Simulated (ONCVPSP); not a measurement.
# An ONCV potential for Zr, from input to tests

Aim: build the potential from the settings below, then test how well it stands in for the atom: other configurations, scattering, ghost states and the plane-wave cutoff that it needs.

The numbers are computed with ONCVPSP 4.0.1 (PBE, scalar-relativistic, spin-unpolarised reference atom).

2 further runs of the same task are left out: 2 that didn't finish.

## (1) Settings

The settings as typed:

```
element                 : zirconium (Zr, Z = 40)
type                    : optimised norm-conserving Vanderbilt (ONCV)
frozen core             : [Ar] 3d10 4s2
valence charge          : 10
reference configuration : 4p6 4d2 5s1 (charge +1)
partial waves           : 5s: rc 2.70 bohr, ncon 4, nbas 7, qcut 3 1/bohr, 1 projector; 4p: rc 1.40 bohr, ncon 4, nbas 7, qcut 4.7 1/bohr, 1 projector; 4d: rc 2.92 bohr, ncon 3, nbas 8, qcut 6.7 1/bohr, 2 projectors, debl 2.6 Ha
local potential         : polynomial inside 1.20 bohr (lpopt 5, dvloc0 4 Ha)
core correction         : Teter function, fcfact 3.5, rcfact 1.75
```

The outer shells as boxes (Hund's rule for the drawing; the calculation is spin-unpolarised):

```
[Ar] core
3d [↑↓][↑↓][↑↓][↑↓][↑↓]
4s [↑↓]
4p [↑↓][↑↓][↑↓]
4d [↑ ][↑ ][  ][  ][  ]
5s [↑ ]
```

The nodes and maxima of the atom's own shells, from an earlier all-electron run, set the scale for the radii.

All-electron outer shells of the reference configuration (PBE, scalar-relativistic, ld1.x):

```tsv
shell	level (eV)	outermost node (bohr)	outermost maximum (bohr)
4s	-61.18	0.55	1.08
4p	-39.14	0.56	1.17
4d	-9.98	0.58	1.59
5s	-9.94	1.46	3.00
5p	-6.26	1.68	3.71
```

## (2) Generation

Zr.dat

```
# ATOM AND REFERENCE CONFIGURATION
# atsym  z   nc   nv     iexc    psfile
  Zr 40.00    7    3        4      upf
#
#   n    l    f
    1    0    2.00
    2    0    2.00
    2    1    6.00
    3    0    2.00
    3    1    6.00
    3    2   10.00
    4    0    2.00
    4    1    6.00
    4    2    2.00
    5    0    1.00
#
# PSEUDOPOTENTIAL AND OPTIMIZATION
# lmax
    2
#
#   l,   rc,      ep,       ncon, nbas, qcut
    0    2.70    0.00    4    7    3.00
    1    1.40    0.00    4    7    4.70
    2    2.92    0.00    3    8    6.70
#
# LOCAL POTENTIAL
# lloc, lpopt,  rc(5),   dvloc0
    4    5    1.20    4.00
#
# VANDERBILT-KLEINMAN-BYLANDER PROJECTORs
# l, nproj, debl
    0    1    1.20
    1    1    2.30
    2    2    2.60
#
# MODEL CORE CHARGE
# icmod, fcfact, rcfact
    3    3.50    1.75
#
# LOG DERIVATIVE ANALYSIS
# epsh1, epsh2, depsh
   -3.00    5.00    0.02
#
# OUTPUT GRID
# rlmax, drl
    6.00    0.01
#
# TEST CONFIGURATIONS
# ncnf
    4
# nvcnf
#   n    l    f
    3
    4    1    6.00
    4    2    2.00
    5    0    2.00
#
    3
    4    1    6.00
    4    2    2.00
    5    0    0.00
#
    3
    4    1    6.00
    4    2    1.00
    5    0    0.00
#
    3
    4    1    6.00
    4    2    1.00
    5    0    2.00
#
```

Command:

```bash
$ oncvpsp.x < Zr.dat > Zr.out
```

The output, Zr.out (without the consistency checks and plot data):

```text
ONCVPSP  (Optimized Norm-Conservinng Vanderbilt PSeudopotential)
scalar-relativistic version 4.0.1

#   n    l    f        energy (Ha)
    1    0    2.00    -6.5530966E+02
    2    0    2.00    -9.1010554E+01
    2    1    6.00    -8.1184340E+01
    3    0    2.00    -1.5120672E+01
    3    1    6.00    -1.1919307E+01
    3    2   10.00    -6.6658131E+00
    4    0    2.00    -2.2483120E+00
    4    1    6.00    -1.4384223E+00
    4    2    2.00    -3.6685036E-01
    5    0    1.00    -3.6546398E-01

Reference configufation results
  iterations    23
  all-electron total energy (Ha)   -3.59826868D+03

Begin loop to  construct optimized pseudo wave functions
and semi-local pseudopoentials for all angular momenta

Calculating optimized projector #   1

 for l=   0

    Fraction of norm inside rc  0.273715
    Optimizing pswf for qcut=   3.00 a_B^-1,  ecut=   4.49 Ha
    Residual kinetic energy error=  1.68D-04 Ha

    Energy error per electron        Cutoff
         Ha          eV             Ha
         0.01000     0.27211        1.44
         0.00100     0.02721        2.43
         0.00010     0.00272        8.70
         0.00001     0.00027       16.85

Calculating optimized projector #   1

 for l=   1

    Fraction of norm inside rc  0.577285
    Optimizing pswf for qcut=   4.71 a_B^-1,  ecut=  11.11 Ha
    Residual kinetic energy error=  8.63D-03 Ha

    Energy error per electron        Cutoff
         Ha          eV             Ha
         0.01000     0.27211        8.28
         0.00100     0.02721       59.93
         0.00010     0.00272       74.80
         0.00001     0.00027       99.94

   Wellstate for l =  2  n =  7
     eigenvalue =   2.2331
     asymptotic potential =   2.7331
     half-point radius =  4.8651

Calculating optimized projector #   1

 for l=   2

    Fraction of norm inside rc  0.816947
    Optimizing pswf for qcut=   6.70 a_B^-1,  ecut=  22.47 Ha
    Residual kinetic energy error=  1.05D-10 Ha

    Energy error per electron        Cutoff
         Ha          eV             Ha
         0.01000     0.27211        8.75
         0.00100     0.02721       11.53
         0.00010     0.00272       13.90
         0.00001     0.00027       15.93

Calculating optimized projector #   2

 for l=   2

    Fraction of norm inside rc  0.199706
    Optimizing pswf for qcut=   6.70 a_B^-1,  ecut=  22.47 Ha
    Residual kinetic energy error=  2.37D-08 Ha

    Energy error per electron        Cutoff
         Ha          eV             Ha
         0.01000     0.27211       11.05
         0.00100     0.02721       13.77
         0.00010     0.00272       16.19
         0.00001     0.00027       18.35

Construct Vanderbilt / Kleinmman-Bylander projectors

B matrix Hermiticity error, ll=   2
   1   2    9.6041E-05

  Orthonormal projector coefficients  1.4958E+00 -4.3176E-01

Model core correction analysis
  based on d2Exc/dn_idn_j

d2excae - all-electron derivatives

   -2.875783D-02   -1.769495D-02   -3.701892D-03
   -1.769482D-02   -2.142839D-02   -1.611230D-02
   -3.699231D-03   -1.610835D-02   -3.556819D-02

d2excps - pseudofunction derivatives with no core correction

   -3.719435D-02   -2.052992D-02   -3.808555D-03
   -2.052989D-02   -2.395746D-02   -1.744565D-02
   -3.805559D-03   -1.744060D-02   -3.625506D-02

rms 2nd derivative error    3.294658E-03

rmatch, rhocmatch    0.9404    5.2477

Teter function model core charge with specified parameters

d2excps - pseudofunction derivatives with core correction

   -2.551506D-02   -1.650991D-02   -3.637092D-03
   -1.650977D-02   -2.155598D-02   -1.697519D-02
   -3.634272D-03   -1.696980D-02   -3.589742D-02

rms 2nd derivative error    1.288582E-03

Pseudoatom total energy  -30.339482

Diagnostic tests using Vanderbilt-Kleinman-Bylander pseudopotentials
  1 or more projectors used as specified by nproj input data

   l    rcore       rmatch      e in        delta e   norm test  slope test

   0   2.7112053   2.7935234  -0.3654640  -0.0000002   1.0000009   0.9999925

   1   1.4040563   1.4466865  -1.4384223  -0.0000137   0.9999980   1.0000255

   2   2.9304625   3.0194376  -0.3668504  -0.0000008   1.0000171   1.0000198
   2   2.9304625   3.0194376   2.2331496   0.0000005   1.0000340   1.0000340

 Testing for bound ghosts
   n   l    E NL Schr. Eq   E Basis Diag.   E Cutoff

       0                       -3.787411     16.91  WARNING - GHOST(-)
   1   0       -0.365464       -0.363675     16.91

   2   1       -1.438436       -1.437489     78.09

   3   2       -0.366851       -0.366751     40.18

 Testing for highly-localized positive-energy ghosts
       l    <radius>/rc     E Basis Diag.   E Cutoff

Test configuration 0

   n   l     f        eae           eps        diff
   1   0  2.0000 -655.30965741
   2   0  2.0000  -91.01055422
   2   1  6.0000  -81.18433961
   3   0  2.0000  -15.12067150
   3   1  6.0000  -11.91930684
   3   2 10.0000   -6.66581313
   4   0  2.0000   -2.24831199
   4   1  6.0000   -1.43842228   -1.43843594   -1.37D-05
   4   2  2.0000   -0.36685036   -0.36685117   -8.07D-07
   5   0  1.0000   -0.36546398   -0.36546416   -1.82D-07

    Total energies and differences
      AE_ref= -3.59826868D+03  AE_tst= -3.59826868D+03  dif=  0.00D+00
      PS_ref= -3.03394817D+01  PS_tst= -3.03394817D+01  dif= -3.55D-14
      PSP excitation error=  3.55D-14

Test configuration 1

   n   l     f        eae           eps        diff
   1   0  2.0000 -655.06182565
   2   0  2.0000  -90.76510844
   2   1  6.0000  -80.93873135
   3   0  2.0000  -14.87504184
   3   1  6.0000  -11.67370344
   3   2 10.0000   -6.42038136
   4   0  2.0000   -2.00302059
   4   1  6.0000   -1.19294487   -1.19620538   -3.26D-03
   4   2  2.0000   -0.13226204   -0.13338450   -1.12D-03
   5   0  2.0000   -0.16314901   -0.16313064    1.84D-05

    Total energies and differences
      AE_ref= -3.59826868D+03  AE_tst= -3.59853098D+03  dif= -2.62D-01
      PS_ref= -3.03394817D+01  PS_tst= -3.06018174D+01  dif= -2.62D-01
      PSP excitation error=  3.99D-05

Test configuration 2

   n   l     f        eae           eps        diff
   1   0  2.0000 -655.60251622
   2   0  2.0000  -91.30033187
   2   1  6.0000  -81.47432123
   3   0  2.0000  -15.41027674
   3   1  6.0000  -12.20886567
   3   2 10.0000   -6.95516886
   4   0  2.0000   -2.53524430
   4   1  6.0000   -1.72426830   -1.72002718    4.24D-03
   4   2  2.0000   -0.63575278   -0.63416181    1.59D-03

    Total energies and differences
      AE_ref= -3.59826868D+03  AE_tst= -3.59779313D+03  dif=  4.76D-01
      PS_ref= -3.03394817D+01  PS_tst= -2.98638580D+01  dif=  4.76D-01
      PSP excitation error= -7.44D-05

Test configuration 3

psatom: WARNING lschvkbb convergence error n,l,iter=   1   0  19
ea(ii),et,emin,emax -5.121043E-01 -5.226677E-01 -5.226677E-01 -5.226677E-01
run_config: WARNING for fully non-local PS atom, stg. 1
 WARNING no output for configuration 4

Test configuration 4

psatom: WARNING lschvkbb convergence error n,l,iter=   1   0  45
ea(ii),et,emin,emax -3.977022E-01 -3.992036E-01 -3.992036E-01 -3.992036E-01
run_config: WARNING for fully non-local PS atom, stg. 1
 WARNING no output for configuration 5
```

Wall time 2.8 s (1 thread, shared host).

Partial waves on a coarse radial grid (AE all-electron, PS pseudo):

```csv
r (bohr),5s AE,5s PS
0.146,-0.0866,0.0028
0.292,0.1675,0.0069
0.438,0.1249,0.0136
0.584,-0.0666,0.0248
0.730,-0.2267,0.0422
0.876,-0.2991,0.0669
1.022,-0.2892,0.0993
1.168,-0.2205,0.1388
1.314,-0.1177,0.1838
1.460,-0.0007,0.2325
1.606,0.1168,0.2833
1.752,0.2264,0.3350
1.898,0.3233,0.3868
2.044,0.4057,0.4377
2.190,0.4731,0.4862
2.336,0.5262,0.5299
2.482,0.5659,0.5665
2.628,0.5937,0.5937
2.774,0.6110,0.6110
2.920,0.6192,0.6192
3.066,0.6196,0.6196
3.212,0.6134,0.6134
3.358,0.6018,0.6018
3.504,0.5857,0.5857
3.650,0.5662,0.5662
3.796,0.5440,0.5440
```

Densities times 4π (e/bohr³); a dash where the program caps the true core:

```csv
r (bohr),pseudo valence,true core,model core
0.146,0.2637,–,17.92
0.438,2.448,–,14.66
0.730,4.461,21.18,9.738
1.022,5.144,3.535,5.156
1.314,3.642,1.154,2.104
1.606,1.872,0.3881,0.6216
1.898,0.8889,0.1211,0.116
2.190,0.435,0.03593,0.009147
2.482,0.2349,0.01037,5.911e-06
2.774,0.1406,0.002948,0.0003797
3.066,0.08998,0.0008325,7.626e-05
3.358,0.05957,0.000234,2.871e-06
3.650,0.0399,6.56e-05,1.695e-05
```

## (3) Transferability, from the output's test configurations

2 tests gave no usable energy difference (4p6 4d1 5s0; 4p6 4d1 5s2).

Excitation and ionisation energies from 4p6 4d2 5s1, with the error of the potential.

| valence configuration | charge | ΔE all-electron (eV) | error AE − PS (meV) |
| --- | --- | --- | --- |
| 4p6 4d2 5s2 | 0 | -7.137 | +1.1 |
| 4p6 4d2 5s0 | +2 | 12.940 | -2.0 |

## (4) Logarithmic derivatives

Taken from the files of the generation run. The phase is arctan(r·R′/R) of the radial function R, unwrapped, with energies in Ha. A pole is an energy at which the radial function vanishes at the test radius. The pseudo phase is shifted by a multiple of π to meet the all-electron one at the reference energy. Levels narrower than the energy grid can be missing from the poles. The last column is the largest difference on the grid between −0.5 and +0.5 Ha.

```tsv
channel	radius (bohr)	reference (Ha)	poles AE	poles PS	window around the reference with phases within 0.05 rad (Ha)	largest difference near zero (rad)
s	2.74	-0.37	-2.22, 1.04	0.52, 2.17	-1.9 to 0.2	0.064
p	1.42	-1.44	1.24	1.03	below 2.2	0.009
d	2.97	-0.37	-0.17, 2.13	-0.17, 2.13	below 3.4	0.007
```

Phases (rad) along the scan:

```csv
E (Ha),s AE,s PS,d AE,d PS
-2.98,1.353,-1.775,1.401,1.401
-2.54,1.294,-1.803,1.381,1.381
-2.10,-1.758,-1.843,1.354,1.354
-1.66,-1.875,-1.910,1.312,1.312
-1.22,-2.013,-2.043,1.229,1.230
-0.78,-2.397,-2.427,0.952,0.953
-0.34,-3.727,-3.728,-1.270,-1.270
0.10,-4.410,-4.446,-1.808,-1.805
0.54,-4.604,-4.726,-2.627,-2.600
0.98,-4.702,-6.856,-4.272,-4.264
1.42,-4.778,-7.703,-4.560,-4.558
1.86,-4.867,-7.808,-4.667,-4.667
2.30,-5.039,-7.870,-4.739,-4.739
2.74,-5.832,-7.928,-4.817,-4.816
3.18,-7.362,-8.007,-4.966,-4.955
3.62,-7.639,-8.188,-5.899,-5.657
4.06,-7.734,-9.304,-7.512,-7.432
4.50,-7.786,-10.628,-7.707,-7.677
4.94,-7.821,-10.825,-7.779,-7.757
```

## (5) Convergence and ghost test

Read off the output, the cutoffs (Ha) at which the residual kinetic energy of the hardest occupied pseudo-wave falls to 1 and 0.1 mHa per electron: 60 Ha and 75 Ha.

The program's own ghost test: GHOST(-) flagged for s at -103.1 eV; no localised positive-energy state flagged.

Cutoff (Ha) at which the first wave of each channel reaches a given error (Ha per electron):

```csv
error,s,p,d
1.0e-02,1.4,8.3,8.7
3.2e-03,1.9,30.2,10.2
1.0e-03,2.4,59.9,11.5
3.2e-04,2.9,68.7,12.8
1.0e-04,8.7,74.8,13.9
3.2e-05,15.1,80.7,15.0
1.0e-05,16.8,99.9,15.9
```

## (6) Results

```
                                                quantity                                         value
  cutoffs for 1 and 0.1 mHa per electron, occupied waves                               60 Ha and 75 Ha
                                            bound ghosts                               s at -103.06 eV
                                          GHOST(+) flags                            none at low energy
                            largest test error (AE − PS)  -2.0 meV, for 4p6 4d2 5s0 (2 tests unsolved)
largest phase difference near zero energy, channels read                                     0.064 rad
 rms error of d²Exc/dn², without and with the model core                             3.29 and 1.29 mHa
```

It has a bound ghost (s), a state that the atom doesn't have, and that rules the file out. The worst unpolarised test, 4p6 4d2 5s0, is off by 2.0 meV on 12.9 eV; by total energies transferability rates as very good where solved. Atomic tests can pass in spite of a ghost, since they solve only for the levels asked. Of the tests 2 gave no usable energy difference, which is a warning in itself. The potential is hard: the looser tolerance needs 60 Ha. At the looser tolerance the 4p wave is the slowest; 4d needs 12 Ha. Of the channels read, s scatters worst near zero energy, by up to 0.06 rad. These are tests on the free atom; a crystal test is still owed.
